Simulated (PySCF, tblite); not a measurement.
**C6H8BrFSi: geometry, infrared bands and NMR shifts**

What infrared bands and NMR shifts should C6H8BrFSi (`C#C[C@@H]1C[SiH2][C@@H](F)[C@H]1Br`) show?

Programs: tblite 0.8.0 and PySCF 2.14.0, with density-fitted response routines of our own. Each step states its level of theory. These are calculated values for one molecule in the gas phase, unless marked as measured. Atoms are numbered from 0 throughout.

**1. The molecule as given**

17 atoms, charge 0, multiplicity 1; geometry from: force field or distance geometry start.

Bonds of the start (Å): C0–C1 1.21, C1–C2 1.47, C2–C3 1.57, C3–Si4 1.93, Si4–C5 1.88, C5–F6 1.35, C5–C7 1.54, C7–Br8 1.98, C7–C2 1.55, C0–H9 1.06, C2–H10 1.10, C3–H11 1.10, C3–H12 1.08, Si4–H13 1.49, Si4–H14 1.49, C5–H15 1.10, C7–H16 1.09.

**2. Relaxing the molecule with GFN2-xTB**

Job settings and geometry (Å):

```
{"job": {"kind": "relax", "xc": "GFN2-xTB", "basis": "xTB"}, "charge": 0, "multiplicity": 1}
C      2.927800     0.307300    -0.305800
C      1.847700    -0.236800    -0.297200
C      0.547300    -0.927600    -0.263400
C     -0.398500    -0.338900    -1.374100
Si    -1.350800     1.110700    -0.526500
C     -0.734300     0.670500     1.197100
F     -1.719800     0.766500     2.115700
C     -0.136500    -0.745300     1.116000
Br    -1.522100    -2.134100     1.346300
H      3.864600     0.793900    -0.320700
H      0.718500    -1.986000    -0.486100
H     -1.142700    -1.097500    -1.665300
H      0.135600    -0.003300    -2.245200
H     -0.824000     2.421800    -1.009800
H     -2.816700     0.955900    -0.732100
H      0.051600     1.384500     1.492100
H      0.545100    -0.929700     1.949100
```

Run with:

```console
> OMP_NUM_THREADS=1 python probes_run.py task.json out
```

The driver reads the jobs from task.json and runs them one after another.

Log:

```text
step      E/eV     max force
  0    -745.31266    1.665
  1    -745.37990    2.354
  2    -745.39317    2.254
  3    -745.44120    0.345
  4    -745.45287    0.346
  5    -745.46757    0.468
  6    -745.47657    0.299
  7    -745.48362    0.202
  8    -745.48824    0.194
  9    -745.49167    0.180
 10    -745.49376    0.107
 11    -745.49532    0.102
 12    -745.49687    0.106
 13    -745.49876    0.121
 14    -745.50097    0.127
 15    -745.50316    0.130
 16    -745.50510    0.108
 17    -745.50698    0.136
 18    -745.50906    0.139
 19    -745.51141    0.145
 20    -745.51384    0.172
 21    -745.51615    0.147
 22    -745.51852    0.130
 23    -745.52112    0.130
 24    -745.52360    0.155
 25    -745.52560    0.129
 26    -745.52710    0.086
 27    -745.52827    0.081
 28    -745.52938    0.101
 29    -745.53059    0.127
 30    -745.53179    0.100
 31    -745.53273    0.060
 32    -745.53342    0.052
 33    -745.53401    0.080
 34    -745.53456    0.079
 35    -745.53503    0.052
 36    -745.53539    0.048
 37    -745.53574    0.052
 38    -745.53618    0.071
 39    -745.53672    0.073
 40    -745.53723    0.054
 41    -745.53761    0.041
 42    -745.53788    0.038
 43    -745.53810    0.034
 44    -745.53827    0.032
 45    -745.53840    0.022
 46    -745.53850    0.027
 47    -745.53859    0.025
 48    -745.53867    0.020
 49    -745.53870    0.012
 50    -745.53873    0.013
 51    -745.53875    0.015
 52    -745.53879    0.015
 53    -745.53882    0.014
 54    -745.53884    0.010
 55    -745.53886    0.013
 56    -745.53888    0.016
 57    -745.53892    0.016
 58    -745.53895    0.013
 59    -745.53898    0.010
 60    -745.53899    0.010
 61    -745.53902    0.013
 62    -745.53905    0.016
 63    -745.53909    0.014
 64    -745.53913    0.013
 65    -745.53916    0.014
 66    -745.53920    0.014
 67    -745.53923    0.016
 68    -745.53926    0.009
```

Relaxation path: (not every step is listed)

```csv
step,energy from step 0 (eV),largest force (eV/Å)
0,0.0000,1.6648
1,-0.0672,2.3539
2,-0.0805,2.2538
3,-0.1285,0.3455
4,-0.1402,0.3456
5,-0.1549,0.4676
6,-0.1639,0.2992
7,-0.1710,0.2022
8,-0.1756,0.1942
13,-0.1861,0.1210
18,-0.1964,0.1386
23,-0.2085,0.1302
28,-0.2167,0.1011
33,-0.2213,0.0802
38,-0.2235,0.0708
43,-0.2254,0.0341
48,-0.2260,0.0201
53,-0.2262,0.0140
58,-0.2263,0.0132
63,-0.2264,0.0136
64,-0.2265,0.0132
65,-0.2265,0.0142
66,-0.2265,0.0139
67,-0.2266,0.0158
68,-0.2266,0.0093
```

Distances of close pairs at the start and the end, largest changes first:

```csv
bond,before (Å),after (Å),change (Å)
Si4–C5,1.883,1.928,+0.045
Si4–H13,1.493,1.461,-0.032
C2–C3,1.573,1.542,-0.031
Si4–H14,1.488,1.458,-0.031
C5–F6,1.351,1.380,+0.029
C3–Si4,1.930,1.909,-0.021
C1–C2,1.473,1.452,-0.021
C2–C7,1.550,1.530,-0.020
```

The final coordinates are the input of the step that follows.

**3. Infrared spectrum with GFN2-xTB**

Job settings and geometry (Å):

```
{"job": {"kind": "ir", "xc": "GFN2-xTB", "basis": "xTB"}, "charge": 0, "multiplicity": 1}
C      2.817422     0.398619    -0.224686
C      1.785892    -0.207661    -0.247675
C      0.528997    -0.933835    -0.277294
C     -0.394924    -0.378969    -1.379694
Si    -1.362985     1.055334    -0.572898
C     -0.604398     0.695090     1.162092
F     -1.464482     0.898842     2.221453
C     -0.164928    -0.757074     1.074960
Br    -1.748387    -1.915853     1.136884
H      3.726451     0.921941    -0.209127
H      0.749499    -1.993838    -0.451386
H     -1.066647    -1.168675    -1.717143
H      0.197248    -0.079062    -2.242672
H     -0.938976     2.377255    -1.028142
H     -2.806885     0.857576    -0.541786
H      0.277874     1.312273     1.374226
H      0.462232    -1.069932     1.912979
```

Log:

```text
mode    cm-1     km/mol
  1      69.7      1.61
  2      80.8      1.34
  3     114.5      0.97
  4     134.9      1.13
  5     178.0      1.19
  6     238.3      1.43
  7     270.8      9.35
  8     347.8      8.02
  9     367.0      6.11
 10     435.8     10.02
 11     470.7      8.68
 12     476.0     31.14
 13     547.8     31.16
 14     609.9     30.40
 15     620.4      4.80
 16     646.0    130.16
 17     672.8     19.74
 18     689.4      3.99
 19     718.9      8.96
 20     749.5    122.17
 21     757.8    168.38
 22     781.7    110.78
 23     899.3      2.99
 24     993.0      0.75
 25    1028.1      2.15
 26    1056.6     43.34
 27    1095.2      2.20
 28    1125.0     18.42
 29    1159.4     14.04
 30    1174.8     18.77
 31    1226.7      9.58
 32    1254.3      5.92
 33    1268.4      7.20
 34    1283.5      2.74
 35    1288.7     14.69
 36    1466.5     14.66
 37    2288.5      4.53
 38    2302.8    342.44
 39    2334.3    219.12
 40    2905.6     29.84
 41    2917.3     25.00
 42    2955.4     18.92
 43    2992.3     36.18
 44    3015.9      7.88
 45    3396.9      7.79
```

The strongest bands and the atoms that carry them (share of the mass-weighted mode):

```csv
cm⁻¹,km/mol,atoms
646,130.2,"H13 40 %, H14 36 %"
750,122.2,"H13 32 %, H14 19 %, C3 14 %"
758,168.4,"H14 32 %, C3 17 %, H13 13 %, H11 13 %"
782,110.8,"C3 37 %, H12 25 %, Si4 13 %"
1057,43.3,"C5 55 %, F6 28 %"
2303,342.4,H13 96 %
2334,219.1,H14 97 %
2992,36.2,H11 84 %
```

**4. Shielding tensors: PBE0/pcSseg-1**

The job, as its differences from that of step 3:

```diff
@@ -1,2 +1,2 @@
-{"job": {"kind": "ir", "xc": "GFN2-xTB", "basis": "xTB"}, "charge": 0, "multiplicity": 1}
+{"job": {"kind": "nmr", "xc": "PBE0", "basis": "pcSseg-1"}, "charge": 0, "multiplicity": 1}
 C      2.817422     0.398619    -0.224686
```

With the program's defaults for keys left out, this is: GIAO PBE0/pcSseg-1 NMR shielding, non-relativistic, gas phase.

Log:

```text
coarse grid: 69904 points
cycle   1  E = -3195.6728709066  dE = -2.548e-02  |g| = 8.748e-01  |ddm| = 4.154e+00
cycle   2  E = -3195.6465411070  dE =  2.633e-02  |g| = 7.954e-01  |ddm| = 1.221e+00
cycle   3  E = -3195.7333672236  dE = -8.683e-02  |g| = 2.623e-01  |ddm| = 8.130e-01
cycle   4  E = -3195.7436193386  dE = -1.025e-02  |g| = 9.318e-02  |ddm| = 2.602e-01
cycle   5  E = -3195.7453725103  dE = -1.753e-03  |g| = 3.321e-02  |ddm| = 1.072e-01
cycle   6  E = -3195.7456175301  dE = -2.450e-04  |g| = 6.874e-03  |ddm| = 2.659e-02
cycle   7  E = -3195.7456286234  dE = -1.109e-05  |g| = 1.750e-03  |ddm| = 8.787e-03
cycle   8  E = -3195.7456293691  dE = -7.458e-07  |g| = 5.584e-04  |ddm| = 2.466e-03
final grid: 146832 points
cycle   9  E = -3195.7456995567  dE = -8.311e-09  |g| = 7.267e-04  |ddm| = 3.450e-03
cycle  10  E = -3195.7456994476  dE =  1.091e-07  |g| = 1.002e-03  |ddm| = 1.737e-03
cycle  11  E = -3195.7456996768  dE = -2.292e-07  |g| = 9.879e-05  |ddm| = 9.764e-04
cycle  12  E = -3195.7456996792  dE = -2.363e-09  |g| = 2.188e-05  |ddm| = 9.927e-05
cycle  13  E = -3195.7456996793  dE = -9.459e-11  |g| = 9.427e-06  |ddm| = 3.031e-05
converged SCF energy = -3195.7456996793

GIAO shielding tensors (ppm)
atom      isotropic    diamagn.    paramagn.     s11        s22        s33       span
  0 C      106.232     259.255    -153.022     37.529     43.849    237.319    199.790
  1 C       96.765     261.993    -165.228    -10.838      1.435    299.698    310.536
  2 C      150.284     245.250     -94.965    139.690    143.577    167.585     27.895
  3 C      172.102     249.765     -77.663    152.675    165.911    197.719     45.044
  4 Si     392.096     877.458    -485.362    368.291    380.896    427.102     58.810
  5 C       92.863     246.257    -153.394     50.304     81.111    147.173     96.869
  6 F      420.699     469.665     -48.966    373.726    401.918    486.452    112.726
  7 C      111.773     245.812    -134.039     86.033    115.208    134.078     48.045
  8 Br    2213.665    3122.755    -909.090   1800.712   1912.163   2928.121   1127.408
  9 H       29.912      34.723      -4.811     24.684     24.863     40.188     15.504
 10 H       28.309      28.073       0.236     23.068     27.894     33.966     10.899
 11 H       29.643      29.279       0.364     24.483     28.263     36.183     11.700
 12 H       30.486      29.165       1.321     25.772     27.867     37.819     12.047
 13 H       27.452      27.762      -0.310     24.123     24.640     33.594      9.470
 14 H       27.173      27.557      -0.383     23.056     25.937     32.527      9.470
 15 H       25.678      29.496      -3.818     21.322     27.531     28.180      6.858
 16 H       26.839      29.608      -2.770     20.900     25.919     33.696     12.796
```

Wall time 97 s (1 thread of Arm Neoverse N1, shared host); peak memory 1 GiB.

Shifts follow as δ = σ(reference) − σ, with reference shieldings (ppm) from runs at the same level and on the same kind of geometry: ¹H TMS 31.72, ¹³C TMS 186.9, ²⁹Si TMS 349.2, ¹⁹F CFCl3 170.9, ⁷⁹Br HBr 2622. The references are single molecules in the gas phase, so shifts against H2O, NH3, PH3, H3PO4 or CFCl3 are not on the usual liquid scales and can be off by tens of ppm.

```csv
atoms,environment,σ (ppm),δ (ppm),δ scaled to CDCl3
C5,sp3 CH bonded to F and Si,92.9,94.1,89.9
C1,alkyne carbon,96.8,90.2,86.1
C0,terminal alkyne carbon,106.2,80.7,76.8
C7,sp3 CH bonded to Br,111.8,75.2,56.6
C2,propargylic sp3 CH,150.3,36.6,33.8
C3,sp3 CH2 bonded to Si,172.1,14.8,12.6
H15,hydrogen on an sp3 CH bonded to F and Si,25.68,6.04,5.80
H16,hydrogen on an sp3 CH bonded to Br,26.84,4.88,4.70
H14,"hydrogen on a silicon bonded to 2 C, in a 5-membered ring",27.17,4.54,–
H13,"hydrogen on a silicon bonded to 2 C, in a 5-membered ring",27.45,4.26,–
H10,hydrogen on a propargylic sp3 CH,28.31,3.41,3.32
H11,hydrogen on an sp3 CH2 bonded to Si,29.64,2.07,2.06
H9,hydrogen on a terminal alkyne carbon,29.91,1.81,1.81
H12,hydrogen on an sp3 CH2 bonded to Si,30.49,1.23,1.27
Si4,"silicon bonded to 2 C, 2 H, in a 5-membered ring",392.1,-42.9,–
F6,fluorine on an sp3 carbon,420.7,-249.8,–
Br8,bromine bonded to C,2214,408,–
```

The scaled column applies a straight-line fit of computed shieldings to shifts measured in CDCl3, with any fitted terms for Cl, Br or S neighbours, and one for carbons that bear F (root-mean-square error 0.16 ppm for H, 1.9 ppm for C).

The run also stored atomic charges by several schemes (e):

```csv
atoms,Mulliken,IAO,Hirshfeld,ESP fit
C0,-0.42,-0.24,-0.11,-0.50
C1,0.34,-0.04,-0.03,0.12
C2,-0.23,-0.12,-0.02,-0.10
C3,-0.43,-0.54,-0.16,-0.28
Si4,0.64,0.72,0.33,0.37
C5,0.04,-0.09,-0.04,0.08
F6,-0.32,-0.32,-0.12,-0.21
C7,-0.25,-0.14,-0.01,-0.49
Br8,-0.10,-0.07,-0.01,-0.02
```

Mayer bond orders: C0–C1 2.50, C1–C2 0.96, C2–C3 0.99, C3–Si4 0.91, Si4–C5 0.86, C5–F6 0.87, C5–C7 0.93, C7–Br8 1.03, C7–C2 0.95.

Ring of atoms C2, C3, Si4, C5, C7: NICS(0) -5.2, NICS(1) -5.0, NICS(1)zz -7.4 ppm (means of both faces).

**5. Summary of results**

```
                                 quantity                                               value
strongest single infrared mode (GFN2-xTB)                               2303 cm⁻¹, 342 km/mol
             zero-point energy (GFN2-xTB)                                       73.5 kcal/mol
   ¹³C shifts against TMS (PBE0/pcSseg-1)              94.1, 90.2, 80.7, 75.2, 36.6, 14.8 ppm
    ¹H shifts against TMS (PBE0/pcSseg-1)  6.04, 4.88, 4.54, 4.26, 3.41, 2.07, 1.81, 1.23 ppm
  ²⁹Si shifts against TMS (PBE0/pcSseg-1)                                           -42.9 ppm
 ¹⁹F shifts against CFCl3 (PBE0/pcSseg-1)                                          -249.8 ppm
  ⁷⁹Br shifts against HBr (PBE0/pcSseg-1)                                             408 ppm
```

The optimisation took 68 steps and gained 0.227 eV; among the close pairs (by a distance rule), Si4–C5 changed most, from 1.883 to 1.928 Å. No mode is imaginary among the 45: a minimum at this level. The strongest single mode, at 2303 cm⁻¹, moves mainly H13. GFN2-xTB is a fitted tight-binding method: band positions and strengths are rough. Its intensities can rank the bands wrongly. C7 stands next to heavy halogen, whose spin-orbit shielding this run leaves out, so the computed shift lies too far downfield, most of all for carbon beside Br or I. The most deshielded carbon is C5 (sp3 CH bonded to F and Si), at 94.1 ppm: pulled downfield by the heteroatom. The most deshielded hydrogen is H15 (hydrogen on an sp3 CH bonded to F and Si), at 6.04 ppm: its carbon carries F, hence the downfield position. At PBE0/pcSseg-1: The largest span, 1127 ppm, is at Br8, where the paramagnetic term is -909 ppm. Spin-orbit coupling is left out, which matters for shieldings and couplings at and beside the heavy atoms.
